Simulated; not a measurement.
# ScGaTe3: one candidate of a structure search

Where does this trial cell of ScGaTe3 go when cell and atoms are let free?

Program: an electronic-structure code. Level of theory: DFT PBE, scalar-relativistic, plane waves, PAW. These are calculated values, not measurements.

## 1. The system as given

It takes space group Cmmm (No. 65, orthorhombic). The conventional cell has a = 6.840 Å, b = 6.922 Å, c = 4.873 Å, α = 90.00°, β = 90.00°, γ = 90.00°. Sc (site symmetry mmm) has 12 Te at 3.42 to 3.46 Å in its first shell of neighbours. Ga (site symmetry mmm) is surrounded by 6 Te at 2.43 to 2.44 Å. Te (site symmetry mmm) has 2 Ga at 2.44 Å and 4 Sc at 3.42 to 3.46 Å and 8 Te at 3.44 Å in its first shell of neighbours. 

Coordinates:

```cif
data_structure
_symmetry_space_group_name_H-M 'Cmmm'
_symmetry_Int_Tables_number 65
_cell_length_a 6.8398
_cell_length_b 6.9224
_cell_length_c 4.8725
_cell_angle_alpha 90.000
_cell_angle_beta 90.000
_cell_angle_gamma 90.000
_cell_volume 230.70
loop_
_atom_site_label
_atom_site_type_symbol
_atom_site_symmetry_multiplicity
_atom_site_Wyckoff_symbol
_atom_site_fract_x
_atom_site_fract_y
_atom_site_fract_z
_atom_site_occupancy
Sc1 Sc 2 b 0.50000 0.00000 0.00000 1
Ga1 Ga 2 d 0.00000 0.00000 0.50000 1
Te1 Te 2 a 0.00000 0.00000 0.00000 1
Te2 Te 4 f 0.25000 0.25000 0.50000 1
```

The cell is invented: species swapped into a database cell of CaTiO3 (Cmmm, No. 65), with Sc on the Ca sites, Ga on the Ti sites and Te on the O sites. Lengths come from tabulated atomic sizes and are only a guess.

## 2. Probe: one point on a coarse mesh

File input.yaml:

```yaml
crystal:
  lattice:
    - [3.41991223, -3.46119379, 0.0]
    - [3.41991223, 3.46119379, 0.0]
    - [0.0, 0.0, 4.87250405]
  atoms:
    - { symbol: Sc, position: [0.5, 0.5, 0.0] }
    - { symbol: Ga, position: [0.0, 0.0, 0.5] }
    - { symbol: Te, position: [0.0, 0.0, 0.0] }
    - { symbol: Te, position: [0.0, 0.5, 0.5] }
    - { symbol: Te, position: [0.5, 0.0, 0.5] }
basis:
  ecutwfc: 420
kpoints:
  mp_grid: { grid: [4, 4, 4] }
hamiltonian:
  xc: pbe
scf:
  occupations: { method: gaussian, width: 0.1 }
  lower_state_search: "off"
output:
  forces: true
  stress: true
  eigenvalues: true
```

The run is started by

```
$ dft run input.yaml --threads 1 --pin off --max-ram 2560MiB --backend cpu --events-out ev --progress --plain --runs-dir out
```

Output (excerpt; [...] marks lines left out):

```text
Warning: RAYON_NUM_THREADS=1 ignored (pool sized by the plan → 1); use --threads N
[...]
Pseudopotentials: kind: paw
Pseudopotential: Sc, paw, valence charge 11, recommended cutoff 420 eV (normal), Sc.paw
Pseudopotential: Ga, paw, valence charge 13, recommended cutoff 420 eV (normal), Ga.paw
Pseudopotential: Te, paw, valence charge 16, recommended cutoff 420 eV (normal), Te.paw
Functional definition: PBE
[...]
Crystal: 5 atoms, lattice volume = 115.351 Å³
Basis set: ecut = 420 eV, 2265 PW (Γ), exchange–correlation on 72×72×72 points (8 copies of the dense FFT grid, shifted against one another)
Bands: 44, of which v1, the nominal top of the filled ones, is band 36 counted from 1 (35 counted from 0)
[...]
SCF converged after 8 iterations
Free energy (F): -26856.308109 eV
[...]
E sigma→0 (E₀):  -26856.301893 eV
Entropy (-TS):   -0.012433 eV (-2.487 meV/atom)
Fermi energy:    12.441894 eV
[...]
--- Forces (eV/Å), atoms counted from 1 ---
  atom   1  Sc     0.00000000     0.00000000     0.00000000
  atom   2  Ga    -0.00000000     0.00000000     0.00000000
  atom   3  Te    -0.00000000     0.00000000     0.00000000
  atom   4  Te     0.00000000     0.00000000     0.00000000
  atom   5  Te     0.00000000     0.00000000     0.00000000
[...]
--- Stress (GPa, compression-positive) ---
       22.648669       0.000000       0.000000
        0.000000      23.098505       0.000000
        0.000000       0.000000      22.869021
  P = ⅓ Tr σ = 22.8721 GPa (228.721 kbar)
--- Band table (eV; the first three rows and the last of 21) ---
[...]
```

Run time: 17 s. Hardware: 1 thread of Intel Xeon at 2.50GHz (Skylake/Cascade Lake), shared host; peak memory 0.46 GiB.

The probe gives pressure 22.9 GPa, largest force 0.00 eV/Å, gap on this mesh none (metal). A cheap, loose relaxation comes first.

(Part 1 of 3 ends here.)
